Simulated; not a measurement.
# YLu: what a guessed cell relaxes into, part 2 of 2

Where does this trial cell of YLu go when cell and atoms are let free?

DFT PBE, scalar-relativistic, plane waves, PAW.

## Step 4: Full relaxation

The end of the coarse run is made exact in the group found at a tolerance of 0.06 Å and reduced to its primitive cell.

Input file input.yaml:

```yaml
crystal:
  lattice:
    - [0.0, 3.2200893082, 3.2200893082]
    - [3.2200893082, 0.0, 3.2200893082]
    - [3.2200893082, 3.2200893082, 0.0]
  atoms:
    - { symbol: "Y", position: [0.0, 0.0, 0.0] }
    - { symbol: Lu, position: [0.5, 0.5, 0.5] }
basis:
  ecutwfc: 420
kpoints:
  mp_grid: { grid: [16, 16, 16] }
hamiltonian:
  xc: pbe
scf:
  occupations: { method: gaussian, width: 0.1 }
output:
  forces: true
  stress: true
  eigenvalues: true
relax:
  adjacent_minimum: "off"
  f_tol: 0.01
  max_steps: 80
  cell: { stress_tol: 0.05 }
```

Run with:

```sh
dft run input.yaml --threads 1 --pin off --max-ram 2048MiB --backend cpu --events-out ev --progress --plain --runs-dir out
```

The program printed (excerpt; [...] marks lines left out):

```text
Warning: RAYON_NUM_THREADS=1 ignored (pool sized by the plan → 1); use --threads N
[...]
Pseudopotentials: kind: paw
Pseudopotential: Y, paw, valence charge 11, recommended cutoff 420 eV (normal), Y.paw
Pseudopotential: Lu, paw, valence charge 25, recommended cutoff 420 eV (normal), Lu.paw
Functional definition: PBE
[...]
Crystal: 2 atoms, lattice volume = 66.778 Å³
Basis set: ecut = 420 eV, 1291 PW (Γ), exchange–correlation on 64×64×64 points (8 copies of the dense FFT grid, shifted against one another)
Bands: 22, of which v1, the nominal top of the filled ones, is band 18 counted from 1 (17 counted from 0)
Symmetry: 48 space group operations
Space group: Fm-3m (ITA 225), of the structure as read, at distance tolerance 4.1e-5 Å
k-points: 145 of 4096
[...]
SCF iter   1: F=—  HF=-18579.470965 eV  |F-HF|=—  |Δ(HF+E_count)|=         —  Δρ=3.56e-3  dr2=1.16e-2  ethr=1.77e-3  ⟨swp⟩=5.4  Hψ=15162  notcnv=0
[...]
  atom   1  Y     -0.00000000     0.00000000     0.00000000
  atom   2  Lu     0.00000000    -0.00000000    -0.00000000
[...]
--- Stress (GPa, compression-positive) ---
        0.001855       0.000000       0.000000
        0.000000       0.001855       0.000000
        0.000000       0.000000       0.001855
  P = ⅓ Tr σ = 0.0019 GPa (0.019 kbar)
--- Band table (eV; the first three rows and the last of 145) ---
[... band rows left out ...]
[...]
--- Relaxed structure (3 steps of the walk, 3 accepted, 1 SCFs on fresh bases) ---
  F+E_penalty+E_count = -18579.46570303 eV   max|allowed force component| = 2.495e-28 eV/Å   (the final SCF, on the basis selected at the relaxed cell)
  cell:  # Å, volume = 67.5871 Å³
    - [-9.950473450460336e-34, 3.23304120472032, 3.23304120472032]
    - [3.23304120472032, 7.002609836603644e-35, 3.23304120472032]
    - [3.23304120472032, 3.23304120472032, -1.6638501914498575e-33]
  atoms:
    - { symbol: Y, position: [1.1712758395127905e-34, -1.1712758395123372e-34, -3.2396991306273427e-35] }
    - { symbol: Lu, position: [0.49999999999999994, 0.49999999999999994, 0.49999999999999994] }
```

Wall time 60 s (1 thread of Arm Neoverse V2, shared host); peak memory 0.48 GiB.

Relaxation path:

```
step  energy from step 1 (eV/cell)  largest force component (eV/Å)  pressure (GPa)  volume (Å³)
   1                        0.0000                          0.0000            0.34        66.78
   2                       -0.0007                          0.0000            0.05        67.46
   3                       -0.0008                          0.0000            0.00        67.59
   4                       -0.0009                          0.0000            0.00        67.59
```

Step 1 is the start. Step 4 repeats the geometry before it on a plane-wave basis chosen anew for that cell, so its energy need not be comparable with the rows above.

Lengths and angles in the start's conventional setting:

|  | before | after | change |
| --- | --- | --- | --- |
| a (Å) | 6.440 | 6.466 | +0.4 % |
| b (Å) | 6.440 | 6.466 | +0.4 % |
| c (Å) | 6.440 | 6.466 | +0.4 % |
| volume (Å³/atom) | 33.39 | 33.79 | +1.2 % |
| shortest distance (Å) | 3.220 | 3.233 | +0.4 % |
| space group (0.01 Å) | Fm-3m | Fm-3m | same |

The run keeps the 48 symmetry operations of the start, so it could not have lowered the symmetry.

## Step 5: A further run, with the input changed

Input file input.yaml:

```yaml
crystal:
  lattice:
    - [0.0, 3.2330412047, 3.2330412047]
    - [3.2330412047, 0.0, 3.2330412047]
    - [3.2330412047, 3.2330412047, 0.0]
  atoms:
    - { symbol: "Y", position: [0.0, 0.0, 0.0] }
    - { symbol: Lu, position: [0.5, 0.5, 0.5] }
basis:
  ecutwfc: 420
kpoints:
  mp_grid: { grid: [16, 16, 16] }
hamiltonian:
  xc: pbe
scf:
  occupations: { method: gaussian, width: 0.1 }
  max_iter: 80
output:
  forces: true
  eigenvalues: true
  stress: true
accuracy: "yes please"
```

Run with:

```sh
dft run input.yaml --threads 1 --pin off --max-ram 2048MiB --backend cpu --events-out ev --progress --plain --runs-dir out
```

The program printed:

```text
Error: YAML parse error: error: line 22 column 1: unknown variant `yes please`, expected one of low, medium, high
  --> <input>:22:1
   |
20 |   eigenvalues: true
21 |   stress: true
22 | accuracy: "yes please"
   | ^ unknown variant `yes please`, expected one of low, medium, high
```

Wall time 0.02 s (1 thread of Arm Neoverse V2, shared host); peak memory 0.021 GiB.

## Step 6: Why it ended so

The program refused the input before any cycle. Its message: «line 22 column 1: unknown variant `yes please`, expected one of low, medium, high»

In the input, accuracy is yes please. A value is not one that its key takes.

Fix: delete accuracy (the default then holds).

## Step 7: Results

This closing draws on all 2 parts. Changes of volume or cell count from the first structure of part 1.

```
                              quantity                                                                      value
symmetry at the end (tolerance 0.05 Å)                                                space group Fm-3m (No. 225)
                     conventional cell  a = 6.466 Å, b = 6.466 Å, c = 6.466 Å, α = 90.00°, β = 90.00°, γ = 90.00°
                                volume                                                              33.79 Å³/atom
              energy over the elements                                                              +0.82 eV/atom
                       gap on the mesh                                                               none (metal)
```

The space group Fm-3m (No. 225) is kept, and the volume per atom grows by 67.7 % from the first guess. The formation energy is positive, so the separate elements lie lower. No finished test with a distortion of lower symmetry is shown, so the end may be a saddle point. The runs treat Lu without spin-orbit coupling.
